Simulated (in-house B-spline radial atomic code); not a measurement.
# Og⁶²⁺: excited configurations

Wanted: excitation energies of Og⁶²⁺ as differences of total energies (ΔSCF).

The numbers are computed with in-house B-spline radial atomic code version 1 (Dirac-Hartree-Fock, average of configuration, Fermi nucleus, basis-set limit), except any that are marked as measured or tabulated.

**1. Starting point**

| Quantity | Value |
| --- | --- |
| element | oganesson (Z = 118) |
| charge | +62 |
| electrons | 56 |
| configuration | [Kr] 4d10 4f10 |
| Hamiltonian | Dirac-Coulomb |
| nucleus | Fermi, rms radius 6.135 fm |

Outer shells as boxes (Hund's rule):

[Kr] 4d10 4f10
```
[Kr] core
4d [↑↓][↑↓][↑↓][↑↓][↑↓]
4f [↑↓][↑↓][↑↓][↑ ][↑ ][↑ ][↑ ]
```

The boxes draw the filling by Hund's rule, which heavy ions in jj coupling don't follow; these runs average over all states of the configuration.

The configuration is taken from the isoelectronic series, and need not be the lowest at this charge.

Input settings:

```ini
Z = 118
electrons = 56.0
configuration = [Kr] 4d10 4f10
hamiltonian = dirac
method = hf
spin_polarised = False
nucleus = fermi
rms_radius = 6.1351936736526005
mass_number = 295
atomic_mass = 295.216178
speed_of_light = 137.035999084
```

From the earlier run of the reference: total energy -52028.135378 hartree. Levels, eight at most:

```tsv
orbital	occupation	energy (eV)	<r> (bohr)
3d5/2	6	-10240.7	0.1034
4s1/2	2	-6659.87	0.2035
4p1/2	2	-6397.98	0.1980
4p3/2	4	-5257.77	0.2386
4d3/2	4	-4845.46	0.2278
4d5/2	6	-4665.81	0.2379
4f5/2	4.28571	-4162.55	0.2142
4f7/2	5.71429	-4106.99	0.2188
```

**2. [Kr] 4d9 4f10 5p1**

The settings differ from step 1 so:

```diff
@@ -2,3 +2,3 @@
 electrons = 56.0
-configuration = [Kr] 4d10 4f10
+configuration = [Kr] 4d9 4f10 5p1
 hamiltonian = dirac
```

Results of the run (chosen fields of its result record, rounded):

```text
{
  "status": "converged",
  "iterations": 8,
  "energy [hartree]": {"total": -51968.9092338, "kinetic": 80544.0107493, "nuclear": -142754.423278, "coulomb": 10849.0722885, "exact_exchange": -607.56899337},
  "breit [hartree]": {"gaunt": 106.8588, "retardation": -10.40672, "frequency_dependence": -3.180993},
  "qed [hartree]": {"uehling": -46.64911, "wichmann_kroll": 3.013521},
  "recoil [hartree]": 0.04327369,
  "orbitals [hartree, bohr; first row names the columns]": [
    ["name", "occ", "eps", "<r>"],
    ["1s1/2", 2.0, -8302.8039, 0.0088233],
    ["2s1/2", 2.0, -1834.7807, 0.036103],
    ["2p1/2", 2.0, -1798.1128, 0.027417],
    ["2p3/2", 4.0, -1254.2535, 0.041927],
    ["3s1/2", 2.0, -583.8612, 0.096374],
    ["3p1/2", 2.0, -564.83128, 0.088406],
    ["3p3/2", 4.0, -429.87596, 0.11372],
    ["3d3/2", 4.0, -399.15639, 0.096763],
    ["3d5/2", 6.0, -377.81253, 0.1034],
    ["4s1/2", 2.0, -245.78216, 0.20319],
    ["4p1/2", 2.0, -236.14568, 0.19762],
    ["4p3/2", 4.0, -194.067, 0.23809],
    ["4d3/2", 3.6, -179.06204, 0.22713],
    ["4d5/2", 5.4, -172.42237, 0.23718],
    ["4f5/2", 4.2857, -153.97486, 0.21342],
    ["4f7/2", 5.7143, -151.91815, 0.21797],
    ["5p1/2", 0.33333, -125.6381, 0.36523],
    ["5p3/2", 0.66667, -109.35643, 0.42182]
  ],
  "sum_r [bohr^k]": {"-1": 1211.349, "1": 8.559888, "2": 1.94879},
  "energy_minus_base [hartree]": 59.2261443
}
```

Wall time 0.67 s (1 thread, shared host).

energy_minus_base is the energy less that of the reference run.

**3. Run with [Kr] 4d9 4f10 5d1**

The settings differ from step 2 so:

```diff
@@ -2,3 +2,3 @@
 electrons = 56.0
-configuration = [Kr] 4d9 4f10 5p1
+configuration = [Kr] 4d9 4f10 5d1
 hamiltonian = dirac
```

Result record:

```text
{
  "status": "converged",
  "iterations": 8,
  "energy [hartree]": {"total": -51954.8324538, "kinetic": 80504.4648061, "nuclear": -142693.941467, "coulomb": 10841.8913854, "exact_exchange": -607.247178497},
  "breit [hartree]": {"gaunt": 106.7501, "retardation": -10.39428, "frequency_dependence": -3.17149},
  "qed [hartree]": {"uehling": -46.63582, "wichmann_kroll": 3.012452},
  "recoil [hartree]": 0.04331092,
  "orbitals [hartree, bohr; first row names the columns]": [
    ["name", "occ", "eps", "<r>"],
    ["1s1/2", 2.0, -8303.1832, 0.0088231],
    ["2s1/2", 2.0, -1834.947, 0.036102],
    ["2p1/2", 2.0, -1798.3089, 0.027416],
    ["2p3/2", 4.0, -1254.3953, 0.041927],
    ["3s1/2", 2.0, -583.96884, 0.096375],
    ["3p1/2", 2.0, -564.93345, 0.088409],
    ["3p3/2", 4.0, -429.97966, 0.11373],
    ["3d3/2", 4.0, -399.27281, 0.09676],
    ["3d5/2", 6.0, -377.92912, 0.1034],
    ["4s1/2", 2.0, -245.87489, 0.20319],
    ["4p1/2", 2.0, -236.23496, 0.19762],
    ["4p3/2", 4.0, -194.14611, 0.23806],
    ["4d3/2", 3.6, -179.17527, 0.22705],
    ["4d5/2", 5.4, -172.53667, 0.23712],
    ["4f5/2", 4.2857, -154.08478, 0.21338],
    ["4f7/2", 5.7143, -152.02933, 0.21794],
    ["5d3/2", 0.4, -102.30985, 0.42034],
    ["5d5/2", 0.6, -99.633214, 0.43281]
  ],
  "sum_r [bohr^k]": {"-1": 1210.836, "1": 8.583659, "2": 1.971847},
  "energy_minus_base [hartree]": 73.3029242
}
```

Run time: 0.68 s. Hardware: 1 thread, shared host.

**4. Run with [Kr] 4d9 4f10 6g1**

The settings differ from step 3 so:

```diff
@@ -2,3 +2,3 @@
 electrons = 56.0
-configuration = [Kr] 4d9 4f10 5d1
+configuration = [Kr] 4d9 4f10 6g1
 hamiltonian = dirac
```

Result record:

```text
{
  "status": "converged",
  "iterations": 8,
  "energy [hartree]": {"total": -51911.5516733, "kinetic": 80458.3028718, "nuclear": -142558.282315, "coulomb": 10795.0901677, "exact_exchange": -606.662397414},
  "breit [hartree]": {"gaunt": 106.6554, "retardation": -10.37841, "frequency_dependence": -3.171027},
  "qed [hartree]": {"uehling": -46.63796, "wichmann_kroll": 3.012587},
  "recoil [hartree]": 0.04331227,
  "orbitals [hartree, bohr; first row names the columns]": [
    ["name", "occ", "eps", "<r>"],
    ["1s1/2", 2.0, -8304.3478, 0.0088231],
    ["2s1/2", 2.0, -1836.0688, 0.0361],
    ["2p1/2", 2.0, -1799.448, 0.027415],
    ["2p3/2", 4.0, -1255.495, 0.041924],
    ["3s1/2", 2.0, -584.89213, 0.096357],
    ["3p1/2", 2.0, -565.87921, 0.088391],
    ["3p3/2", 4.0, -430.85627, 0.11369],
    ["3d3/2", 4.0, -400.19312, 0.09673],
    ["3d5/2", 6.0, -378.83046, 0.10337],
    ["4s1/2", 2.0, -246.58371, 0.20312],
    ["4p1/2", 2.0, -236.949, 0.19754],
    ["4p3/2", 4.0, -194.8212, 0.23791],
    ["4d3/2", 3.6, -179.85413, 0.2269],
    ["4d5/2", 5.4, -173.20464, 0.23696],
    ["4f5/2", 4.2857, -154.79266, 0.21317],
    ["4f7/2", 5.7143, -152.73127, 0.21773],
    ["6g7/2", 0.44444, -57.500343, 0.65591],
    ["6g9/2", 0.55556, -57.345112, 0.65874]
  ],
  "sum_r [bohr^k]": {"-1": 1209.687, "1": 8.808353, "2": 2.252759},
  "energy_minus_base [hartree]": 116.583705
}
```

Run time: 0.85 s. Hardware: 1 thread, shared host.

**5. Run with [Kr] 4d9 4f10 8p1**

The settings differ from step 4 so:

```diff
@@ -2,3 +2,3 @@
 electrons = 56.0
-configuration = [Kr] 4d9 4f10 6g1
+configuration = [Kr] 4d9 4f10 8p1
 hamiltonian = dirac
```

Result record:

```text
{
  "status": "converged",
  "iterations": 8,
  "energy [hartree]": {"total": -51892.5816262, "kinetic": 80444.8669916, "nuclear": -142485.067089, "coulomb": 10754.0184077, "exact_exchange": -606.399936269},
  "breit [hartree]": {"gaunt": 106.6885, "retardation": -10.38231, "frequency_dependence": -3.173317},
  "qed [hartree]": {"uehling": -46.64025, "wichmann_kroll": 3.012774},
  "recoil [hartree]": 0.04327666,
  "orbitals [hartree, bohr; first row names the columns]": [
    ["name", "occ", "eps", "<r>"],
    ["1s1/2", 2.0, -8304.9922, 0.0088232],
    ["2s1/2", 2.0, -1836.7663, 0.036101],
    ["2p1/2", 2.0, -1800.1345, 0.027416],
    ["2p3/2", 4.0, -1256.2027, 0.041925],
    ["3s1/2", 2.0, -585.64843, 0.096361],
    ["3p1/2", 2.0, -566.6306, 0.088394],
    ["3p3/2", 4.0, -431.62232, 0.1137],
    ["3d3/2", 4.0, -400.94767, 0.096736],
    ["3d5/2", 6.0, -379.58924, 0.10337],
    ["4s1/2", 2.0, -247.35147, 0.20309],
    ["4p1/2", 2.0, -237.71703, 0.19751],
    ["4p3/2", 4.0, -195.56801, 0.23784],
    ["4d3/2", 3.6, -180.60106, 0.22682],
    ["4d5/2", 5.4, -173.94642, 0.23687],
    ["4f5/2", 4.2857, -155.54542, 0.21308],
    ["4f7/2", 5.7143, -153.48266, 0.21763],
    ["8p1/2", 0.33333, -40.476212, 1.1542],
    ["8p3/2", 0.66667, -37.425589, 1.2493]
  ],
  "sum_r [bohr^k]": {"-1": 1209.066, "1": 9.36643, "2": 3.418194},
  "energy_minus_base [hartree]": 135.553752
}
```

Run time: 0.73 s. Hardware: 1 thread, shared host.

**6. Configuration [Kr] 4d9 4f10 7p1**

The settings differ from step 5 so:

```diff
@@ -2,3 +2,3 @@
 electrons = 56.0
-configuration = [Kr] 4d9 4f10 8p1
+configuration = [Kr] 4d9 4f10 7p1
 hamiltonian = dirac
```

Result record:

```text
{
  "status": "converged",
  "iterations": 8,
  "energy [hartree]": {"total": -51906.0758934, "kinetic": 80461.4147322, "nuclear": -142533.559219, "coulomb": 10772.5829773, "exact_exchange": -606.514383717},
  "breit [hartree]": {"gaunt": 106.7109, "retardation": -10.38569, "frequency_dependence": -3.174412},
  "qed [hartree]": {"uehling": -46.64138, "wichmann_kroll": 3.012871},
  "recoil [hartree]": 0.04328533,
  "orbitals [hartree, bohr; first row names the columns]": [
    ["name", "occ", "eps", "<r>"],
    ["1s1/2", 2.0, -8304.5936, 0.0088232],
    ["2s1/2", 2.0, -1836.3945, 0.036101],
    ["2p1/2", 2.0, -1799.7577, 0.027416],
    ["2p3/2", 4.0, -1255.8358, 0.041925],
    ["3s1/2", 2.0, -585.30317, 0.096363],
    ["3p1/2", 2.0, -566.28348, 0.088396],
    ["3p3/2", 4.0, -431.28246, 0.1137],
    ["3d3/2", 4.0, -400.60198, 0.096739],
    ["3d5/2", 6.0, -379.24556, 0.10338],
    ["4s1/2", 2.0, -247.03343, 0.2031],
    ["4p1/2", 2.0, -237.39819, 0.19752],
    ["4p3/2", 4.0, -195.25791, 0.23786],
    ["4d3/2", 3.6, -180.28682, 0.22685],
    ["4d5/2", 5.4, -173.63432, 0.2369],
    ["4f5/2", 4.2857, -155.22799, 0.21311],
    ["4f7/2", 5.7143, -153.16616, 0.21767],
    ["7p1/2", 0.33333, -55.145112, 0.84433],
    ["7p3/2", 0.66667, -50.333323, 0.92622]
  ],
  "sum_r [bohr^k]": {"-1": 1209.477, "1": 9.048642, "2": 2.66628},
  "energy_minus_base [hartree]": 122.059485
}
```

It took 0.71 s on 1 thread, shared host.

**7. All configurations in order**

| net move | configuration | energy above the reference (eV) | largest <r> (bohr) |
| --- | --- | --- | --- |
| 4d → 5p | [Kr] 4d9 4f10 5p1 | 1611.63 | 0.422 |
| 4d → 5d | [Kr] 4d9 4f10 5d1 | 1994.67 | 0.433 |
| 4d → 6g | [Kr] 4d9 4f10 6g1 | 3172.40 | 0.659 |
| 4d → 7p | [Kr] 4d9 4f10 7p1 | 3321.41 | 0.926 |
| 4d → 8p | [Kr] 4d9 4f10 8p1 | 3688.61 | 1.25 |

Quantum defects of the promoted electron, δ = n − ζ/√(−2ε) with ζ = 63 and ε its orbital energy in hartree:

| promotion | δ |
| --- | --- |
| 4d → 5p | 0.842 |
| 4d → 5d | 0.561 |
| 4d → 6g | 0.121 |
| 4d → 7p | 0.819 |
| 4d → 8p | 0.815 |

The energies run from 1611.63 eV (4d → 5p) to 3688.61 eV (4d → 8p). Of those tabulated, the defect is largest for 5p (0.84) and least for 6g (0.12); at this charge much of the defect is relativistic. Two partly filled shells share a symmetry and can mix in the average, which may lower the energy, for: 4d → 5d. These are averages over configurations, without correlation, not spectroscopic levels.
